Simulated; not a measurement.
## Nudged elastic band run: Sn₃ClO₆

input.yaml

```yaml
crystal:
  lattice:
    - [5.708419, 0.0, 0.0]
    - [1.779587, 5.42394, 0.0]
    - [0.0, 0.0, 17.027074]
  atoms:
    - { symbol: Sn, position: [0.0, 0.0, 0.05873] }
    - { symbol: Sn, position: [0.3811709, 0.3811709, 0.1265248] }
    - { symbol: O, position: [0.1601859, 0.1601859, 0.141521] }
    - { symbol: O, position: [0.0758709, 0.6864709, 0.1265248] }
    - { symbol: O, position: [0.6021559, 0.6021559, 0.1115286] }
    - { symbol: O, position: [0.6864709, 0.0758709, 0.1265248] }
    - { symbol: Sn, position: [0.74665443, 0.75631095, 0.19195598] }
    - { symbol: Sn, position: [0.14240639, 0.14251877, 0.26401906] }
    - { symbol: O, position: [0.93552889, 0.90271167, 0.26889151] }
    - { symbol: O, position: [0.84675693, 0.45501872, 0.26499917] }
    - { symbol: O, position: [0.37868159, 0.34968171, 0.24904336] }
    - { symbol: O, position: [0.44633004, 0.83825157, 0.26697658] }
    - { symbol: Sn, position: [0.53881831, 0.51295433, 0.33562637] }
    - { symbol: Sn, position: [0.92728257, 0.80940735, 0.3835038] }
    - { symbol: O, position: [0.65684385, 0.70469171, 0.41573857] }
    - { symbol: O, position: [0.77551298, 0.19113258, 0.39594503] }
    - { symbol: O, position: [0.04735973, 0.1397992, 0.38591201] }
    - { symbol: O, position: [0.23970137, 0.54401518, 0.39831034] }
    - { symbol: Cl, position: [0.99330281, -0.04821601, 0.61652146] }
    - { symbol: Cl, position: [1.14831219, -0.25818407, 0.5219958] }
basis:
  ecutwfc: 420.0
kpoints:
  mp_grid: { grid: [3, 3, 1] }
hamiltonian:
  xc: lda
  pseudopotentials: { kind: paw, paw: { folder: soft_1 } }
scf:
  occupations: { method: gaussian, width: 0.05 }
  lower_state_search: "off"
neb:
  images: 7
  f_tol: 0.03
  initial_path: idpp
  max_iterations: 33
  constraints: [{ sites: [0, 1, 2, 3, 4, 5] }]
  final_atoms:
    - { symbol: Sn, position: [0.0, 0.0, 0.05873] }
    - { symbol: Sn, position: [0.38117085, 0.38117083, 0.12652476] }
    - { symbol: O, position: [0.16018585, 0.16018584, 0.14152096] }
    - { symbol: O, position: [0.07587083, 0.6864708, 0.12652476] }
    - { symbol: O, position: [0.60215585, 0.60215582, 0.11152856] }
    - { symbol: O, position: [0.68647087, 0.07587085, 0.12652476] }
    - { symbol: Sn, position: [0.75144012, 0.75044148, 0.19078385] }
    - { symbol: Sn, position: [0.14623427, 0.14446096, 0.2675694] }
    - { symbol: O, position: [0.93044212, 0.90550283, 0.26577226] }
    - { symbol: O, position: [0.83738198, 0.44369454, 0.26151329] }
    - { symbol: O, position: [0.36208778, 0.37146676, 0.25149738] }
    - { symbol: O, position: [0.45451744, 0.84243101, 0.26697701] }
    - { symbol: Sn, position: [0.53861632, 0.52741063, 0.33440577] }
    - { symbol: Sn, position: [0.88953759, 0.88214761, 0.38147113] }
    - { symbol: O, position: [0.70997964, 0.66552024, 0.41504558] }
    - { symbol: O, position: [0.56445734, 0.18847947, 0.39149448] }
    - { symbol: O, position: [0.07702572, 0.11762899, 0.38176923] }
    - { symbol: O, position: [0.22802215, 0.61117616, 0.41306831] }
    - { symbol: Cl, position: [0.55145514, 0.19126824, 0.49056582] }
    - { symbol: Cl, position: [0.24042117, -0.26303217, 0.50221393] }
  order_check: true
```

Command:

```bash
$ dft run input.yaml --threads 4 --pin off --max-ram 10240MiB --backend cpu --events-out ev --progress --plain --runs-dir out
```

Output, in part (warnings, iteration lines):

```
NEB end point (image 0): max|allowed force component| = 1.645e-2 eV/Å (the criterion of neb.relax_end_points is 1.000e-2)
NEB end point (image 8): max|allowed force component| = 2.626e-2 eV/Å (the criterion of neb.relax_end_points is 1.000e-2)
NEB iter   1: max|band force component| = 2.855e0 eV/Å  barrier→ = 3.6943 eV  barrier← = 3.8435 eV  Δτ_max = 0.2000 Å  (166 SCF iters)
NEB iter   2: max|band force component| = 2.519e0 eV/Å  barrier→ = 2.8101 eV  barrier← = 2.9594 eV  Δτ_max = 0.2000 Å  (101 SCF iters)
NEB iter   3: max|band force component| = 4.977e0 eV/Å  barrier→ = 1.9336 eV  barrier← = 2.0828 eV  Δτ_max = 0.1039 Å  (92 SCF iters)
NEB iter   4: max|band force component| = 1.192e0 eV/Å  barrier→ = 1.7212 eV  barrier← = 1.8704 eV  Δτ_max = 0.2000 Å  (82 SCF iters)
NEB iter   5: max|band force component| = 1.104e0 eV/Å  barrier→ = 1.5995 eV  barrier← = 1.7488 eV  Δτ_max = 0.2000 Å  (83 SCF iters)
NEB iter   6: max|band force component| = 5.799e0 eV/Å  barrier→ = 1.5059 eV  barrier← = 1.6551 eV  Δτ_max = 0.1058 Å  (81 SCF iters)
NEB iter   7: max|band force component| = 8.582e-1 eV/Å  barrier→ = 1.4345 eV  barrier← = 1.5837 eV  Δτ_max = 0.2000 Å  (76 SCF iters)
NEB iter   8: max|band force component| = 1.118e0 eV/Å  barrier→ = 1.3003 eV  barrier← = 1.4495 eV  Δτ_max = 0.1025 Å  (79 SCF iters)
[... lines left out ...]
NEB iter  33: max|band force component| = 7.574e-1 eV/Å  barrier→ = 0.4946 eV  barrier← = 0.6438 eV  Δτ_max = 0.2000 Å  (58 SCF iters)
Error: NEB band did not converge after 33 iterations: max|band force component| = 7.57e-1 eV/Å (threshold 3.0e-2); raise `neb.max_iterations` in a new run, which can start from the last band evaluated (`neb.initial_path`, with `crystal.atoms` and `neb.final_atoms` set to its first and last images), …
```

The run ended unconverged. The band didn't meet its force threshold, so its energies are provisional: the largest band force was still 0.76 eV/Å, and over the last iterations the top moved between 0.45 and 0.50 eV. Neighbouring images lie up to 2.1 Å apart, so the band is torn or far too coarse. Inner images lie below an end point, which means an intermediate or an end that isn't the lowest structure nearby. Limits of this set-up: coarse k mesh, thin slab, slab without dipole correction, no dispersion correction for a molecule that may bind weakly, PAW files made for another functional, a typed lattice constant that wasn't relaxed here.

Final band (atoms are numbered from 1 in the order of the input):

```json
{"image": "0", "path coordinate (Å)": "0.00", "energy (eV)": "0.00", "O16–O17 (Å)": "1.50", "Cl19–Cl20 (Å)": "2.04", "O16–Cl19 (Å)": "4.06"}
{"image": "1", "path coordinate (Å)": "2.12", "energy (eV)": "0.14", "O16–O17 (Å)": "1.50", "Cl19–Cl20 (Å)": "1.99", "O16–Cl19 (Å)": "3.34"}
{"image": "2", "path coordinate (Å)": "4.24", "energy (eV)": "0.18", "O16–O17 (Å)": "1.50", "Cl19–Cl20 (Å)": "2.02", "O16–Cl19 (Å)": "4.01"}
{"image": "3", "path coordinate (Å)": "6.36", "energy (eV)": "0.25", "O16–O17 (Å)": "1.51", "Cl19–Cl20 (Å)": "2.01", "O16–Cl19 (Å)": "4.31"}
{"image": "4", "path coordinate (Å)": "8.46", "energy (eV)": "0.28", "O16–O17 (Å)": "1.48", "Cl19–Cl20 (Å)": "1.99", "O16–Cl19 (Å)": "3.03"}
{"image": "5", "path coordinate (Å)": "10.45", "energy (eV)": "0.34", "O16–O17 (Å)": "2.67", "Cl19–Cl20 (Å)": "2.70", "O16–Cl19 (Å)": "1.66"}
{"image": "6", "path coordinate (Å)": "12.36", "energy (eV)": "-0.02", "O16–O17 (Å)": "2.81", "Cl19–Cl20 (Å)": "3.02", "O16–Cl19 (Å)": "1.70"}
{"image": "7", "path coordinate (Å)": "14.26", "energy (eV)": "0.49", "O16–O17 (Å)": "2.82", "Cl19–Cl20 (Å)": "3.00", "O16–Cl19 (Å)": "1.69"}
{"image": "8", "path coordinate (Å)": "16.16", "energy (eV)": "-0.15", "O16–O17 (Å)": "2.83", "Cl19–Cl20 (Å)": "3.07", "O16–Cl19 (Å)": "1.69"}
```

Time of the run: 38 min on 4 threads of Arm Neoverse V1 (shared host), peak memory 3 GiB.
